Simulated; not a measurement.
# HfPb2: a trial structure relaxed

Where does HfPb2 go from the start given, cubic Laves (C15) type (Fd-3m, No. 227)?

Program: an electronic-structure code. Level of theory: DFT PBE, scalar-relativistic, plane waves, PAW. These are calculated values, not measurements.

## (1) The system as given

It takes space group Fd-3m (No. 227, cubic). Conventional cell: a = 8.688 Å, b = 8.688 Å, c = 8.688 Å, α = 90.00°, β = 90.00°, γ = 90.00°. Around Hf (site symmetry -43m) lie 12 Pb at 3.60 Å and 4 Hf at 3.76 Å. Around Pb (site symmetry -3m) lie 6 Pb at 3.07 Å.

As a file:

```cif
data_structure
_symmetry_space_group_name_H-M 'P 1'
_symmetry_Int_Tables_number 1
_cell_length_a 6.1433
_cell_length_b 6.1433
_cell_length_c 6.1433
_cell_angle_alpha 60.000
_cell_angle_beta 60.000
_cell_angle_gamma 60.000
_cell_volume 163.94
loop_
_atom_site_label
_atom_site_type_symbol
_atom_site_fract_x
_atom_site_fract_y
_atom_site_fract_z
_atom_site_occupancy
Hf1 Hf 0.00000 0.00000 0.00000 1
Hf2 Hf 0.25000 0.25000 0.25000 1
Pb1 Pb 0.62500 0.62500 0.62500 1
Pb2 Pb 0.12500 0.62500 0.62500 1
Pb3 Pb 0.62500 0.62500 0.12500 1
Pb4 Pb 0.62500 0.12500 0.62500 1
```

This is candidate A: cubic Laves (C15) type (Fd-3m, No. 227).

## (2) Probe: one point at the start (candidate A)

The input, input.yaml:

```yaml
crystal:
  lattice:
    - [0.0, 4.3439539485, 4.3439539485]
    - [4.3439539485, 0.0, 4.3439539485]
    - [4.3439539485, 4.3439539485, 0.0]
  atoms:
    - { symbol: Hf, position: [0.0, 0.0, 0.0] }
    - { symbol: Hf, position: [0.25, 0.25, 0.25] }
    - { symbol: Pb, position: [0.625, 0.625, 0.625] }
    - { symbol: Pb, position: [0.125, 0.625, 0.625] }
    - { symbol: Pb, position: [0.625, 0.625, 0.125] }
    - { symbol: Pb, position: [0.625, 0.125, 0.625] }
basis:
  ecutwfc: 420
kpoints:
  mp_grid: { grid: [4, 4, 4] }
hamiltonian:
  xc: pbe
scf:
  occupations: { method: gaussian, width: 0.1 }
  lower_state_search: "off"
output:
  forces: true
  stress: true
  eigenvalues: true
```

The run is started by

```sh
dft run input.yaml --threads 1 --pin off --max-ram 2560MiB --backend cpu --events-out ev --progress --plain --runs-dir out
```

The log of the run (excerpt; [...] marks lines left out):

```text
Warning: RAYON_NUM_THREADS=1 ignored (pool sized by the plan → 1); use --threads N
[...]
Pseudopotentials: kind: paw
Pseudopotential: Hf, paw, valence charge 26, recommended cutoff 420 eV (normal), Hf.paw
Pseudopotential: Pb, paw, valence charge 14, recommended cutoff 420 eV (normal), Pb.paw
Functional definition: PBE
[...]
Crystal: 6 atoms, lattice volume = 163.940 Å³
Basis set: ecut = 420 eV, 3143 PW (Γ), exchange–correlation on 90×90×90 points (8 copies of the dense FFT grid, shifted against one another)
Bands: 65, of which v1, the nominal top of the filled ones, is band 54 counted from 1 (53 counted from 0)
Symmetry: 48 space group operations
Space group: Fd-3m (ITA 227), of the structure as read, at distance tolerance 5.5e-5 Å
[...]
SCF converged after 7 iterations
Free energy (F): -79064.170221 eV
[...]
E sigma→0 (E₀):  -79064.152610 eV
Entropy (-TS):   -0.035221 eV (-5.870 meV/atom)
Fermi energy:    13.884654 eV
[...]
--- Forces (eV/Å), atoms counted from 1 ---
  atom   1  Hf     0.00000000     0.00000000     0.00000000
  atom   2  Hf     0.00000000    -0.00000000     0.00000000
  atom   3  Pb     0.00000000    -0.00000000    -0.00000000
  atom   4  Pb     0.00000000    -0.00000000    -0.00000000
  atom   5  Pb     0.00000000    -0.00000000     0.00000000
  atom   6  Pb     0.00000000    -0.00000000     0.00000000
[...]
--- Stress (GPa, compression-positive) ---
        3.407997      -0.000000       0.000000
        0.000000       3.407997       0.000000
       -0.000000       0.000000       3.407997
  P = ⅓ Tr σ = 3.4080 GPa (34.080 kbar)
--- Band table (eV; the first three rows and the last of 8) ---
[...]
```

Run time: 5.9 s. Hardware: 1 thread of Arm Neoverse V1, shared host; peak memory 0.45 GiB.

Read-out: pressure 3.4 GPa, largest force 0.00 eV/Å, gap on this mesh none (metal). By this gap the next run takes a mesh of 8×8×8.

(Part 1 of 3 ends here.)
